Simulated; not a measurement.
# MgInPd2: a trial structure relaxed, part 2 of 2

Aim: relax MgInPd2 from this start, NaLi2N type (P6/mmm, No. 191), and see where it ends.

DFT PBE, scalar-relativistic, plane waves, PAW. Earlier steps stand in the parts before.

### Step 4. Full relaxation

The input, input.yaml:

```yaml
crystal:
  lattice:
    - [4.7013002146, 0.0, 0.0]
    - [-2.3506501073, 4.0714454166, 0.0]
    - [0.0, 0.0, 5.5476133896]
  atoms:
    - { symbol: Mg, position: [0.0, 0.0, 0.5] }
    - { symbol: In, position: [0.0, 0.0, 0.0] }
    - { symbol: Pd, position: [0.3333333333, 0.6666666667, 0.0] }
    - { symbol: Pd, position: [0.6666666667, 0.3333333333, 0.0] }
basis:
  ecutwfc: 420
kpoints:
  mp_grid: { grid: [12, 12, 8] }
hamiltonian:
  xc: pbe
scf:
  occupations: { method: gaussian, width: 0.1 }
output:
  forces: true
  stress: true
  eigenvalues: true
relax:
  adjacent_minimum: "off"
  f_tol: 0.01
  max_steps: 80
  cell: { stress_tol: 0.05 }
```

On the command line:

```sh
> dft run input.yaml --threads 1 --pin off --max-ram 2560MiB --backend cpu --events-out ev --progress --plain --runs-dir out
```

The log of the run, cut to the lines that bear on the results:

```text
Warning: RAYON_NUM_THREADS=1 ignored (pool sized by the plan → 1); use --threads N
[...]
Pseudopotentials: kind: paw
Pseudopotential: Mg, paw, valence charge 10, recommended cutoff 420 eV (normal), Mg.paw
Pseudopotential: In, paw, valence charge 13, recommended cutoff 420 eV (normal), In.paw
Pseudopotential: Pd, paw, valence charge 18, recommended cutoff 420 eV (normal), Pd.paw
Functional definition: PBE
[...]
Crystal: 4 atoms, lattice volume = 106.187 Å³
Basis set: ecut = 420 eV, 2053 PW (Γ), exchange–correlation on 64×64×80 points (8 copies of the dense FFT grid, shifted against one another)
Bands: 36, of which v1, the nominal top of the filled ones, is band 30 counted from 1 (29 counted from 0)
Symmetry: 24 space group operations
Space group: P6/mmm (ITA 191), of the structure as read, at distance tolerance 4.7e-5 Å
k-points: 95 of 1152
[...]
  atom   4  Pd     0.00000000    -0.00000000     0.00000000
[...]
--- Stress (GPa, compression-positive) ---
        0.004744      -0.000000       0.000000
        0.000000       0.004744       0.000000
        0.000000       0.000000      -0.008638
  P = ⅓ Tr σ = 0.0003 GPa (0.003 kbar)
--- Band table (eV; the first three rows and the last of 95) ---
[...]
--- Relaxed structure (3 steps of the walk, 3 accepted, 1 SCFs on fresh bases) ---
  F+E_penalty+E_count = -21466.73785335 eV   max|allowed force component| = 4.626e-18 eV/Å   (the final SCF, on the basis selected at the relaxed cell)
  cell:  # Å, volume = 105.8534 Å³
    - [4.697629183669848, 0.0, 0.0]
    - [-2.348814591834924, 4.068266210617243, 0.0]
    - [0.0, 0.0, 5.538815224414446]
  atoms:
    - { symbol: Mg, position: [-1.1328353830548394e-36, -9.85486391250068e-37, 0.5] }
    - { symbol: In, position: [3.3985061491645274e-36, 2.956459173750207e-36, 0.0] }
    - { symbol: Pd, position: [0.33333333333333337, 0.6666666666666669, 0.0] }
    - { symbol: Pd, position: [0.6666666666666667, 0.33333333333333337, 0.0] }
```

Run time: 81 s. Hardware: 1 thread of Arm Neoverse V1, shared host; peak memory 0.55 GiB.

The steps of the relaxation:

```csv
step,E - E(step 1) (eV/cell),largest force component (eV/Å),pressure (GPa),volume (Å³)
1,0.0000,0.0000,-0.16,106.19
2,-0.0002,0.0000,0.05,105.80
3,-0.0002,0.0000,0.00,105.85
4,-0.0002,0.0000,0.00,105.85
```

Step 1 is the start. Step 4 repeats the geometry before it on a plane-wave basis chosen anew for that cell, so its energy need not be comparable with the rows above.

|  | before | after | change |
| --- | --- | --- | --- |
| a (Å) | 4.701 | 4.698 | -0.1 % |
| b (Å) | 4.701 | 4.698 | -0.1 % |
| c (Å) | 5.548 | 5.539 | -0.2 % |
| volume (Å³/atom) | 26.55 | 26.46 | -0.3 % |
| shortest distance (Å) | 2.714 | 2.712 | -0.1 % |
| space group (0.01 Å) | P6/mmm | P6/mmm | same |

Forces and stress were held to the start's 24 operations: a distortion of lower symmetry was not tested.

### Step 5. A run with other settings

The input, input.yaml:

```yaml
crystal:
  lattice:
    - [4.6976291837, 0.0, 0.0]
    - [-2.3488145918, 4.0682662106, 0.0]
    - [0.0, 0.0, 5.5388152244]
  atoms:
    - { symbol: Mg, position: [0.0, 0.0, 0.5] }
    - { symbol: In, position: [0.0, 0.0, 0.0] }
    - { symbol: Pd, position: [0.3333333333, 0.6666666667, 0.0] }
    - { symbol: Pd, position: [0.6666666667, 0.3333333333, 0.0] }
basis:
  ecutwfc: 420
kpoints:
  mp_grid: { grid: [12, 12, 8] }
hamiltonian:
  xc: pbe
scf:
  occupations: { method: fermi_dirac, width: 0.3 }
  n_extra_bands: 0
  max_iter: 60
output:
  forces: true
  eigenvalues: true
  stress: true
```

On the command line:

```sh
> dft run input.yaml --threads 1 --pin off --max-ram 2560MiB --backend cpu --events-out ev --progress --plain --runs-dir out
```

The log of the run:

```text
Error: inconsistent input (scf.n_extra_bands, scf.occupations.method): n_bands = 30 leaves no empty band above the 30 bands per channel that the deck's 59 electrons occupy, and the occupations search for the Fermi level (a smearing at a finite width, or tetrahedra): a level found among occupied bands alone can fill a metal as an insulator; raise scf.n_extra_bands until at least 31 bands are solved (omitted, it auto-derives to 39) (see scf.n_extra_bands in the input reference)
```

Run time: 0.09 s. Hardware: 1 thread of Arm Neoverse V1, shared host; peak memory 0.074 GiB.

### Step 6. What went wrong

The run ended at the input check. It says: «inconsistent input (scf.n_extra_bands, scf.occupations.method): n_bands = 30 leaves no empty band above the 30 bands per channel that the deck's 59 electrons occupy ...»

Look at the input: scf.occupations.method is fermi_dirac; scf.occupations.width is 0.3; scf.n_extra_bands is 0. The band count leaves no room above the highest filled state.


### Step 7. Results

This closing draws on all 2 parts. Changes of volume or cell count from the first structure of part 1.

Formation energies count from the elements, computed with the same settings in runs not shown here.

```
                          quantity                                                                       value
                              cell  a = 4.698 Å, b = 4.698 Å, c = 5.539 Å, α = 90.00°, β = 90.00°, γ = 120.00°
                       space group                                                            P6/mmm (No. 191)
                            volume                                                               26.46 Å³/atom
                   gap on the mesh                                                                none (metal)
formation energy from the elements                                                              +0.154 eV/atom
```

What this shows: The space group stayed P6/mmm, and from the first guess the volume went from 16.58 to 26.46 Å³/atom. The formation energy of +0.15 eV/atom is positive, so the elements lie lower than this structure; another structure of the compound can lie lower.
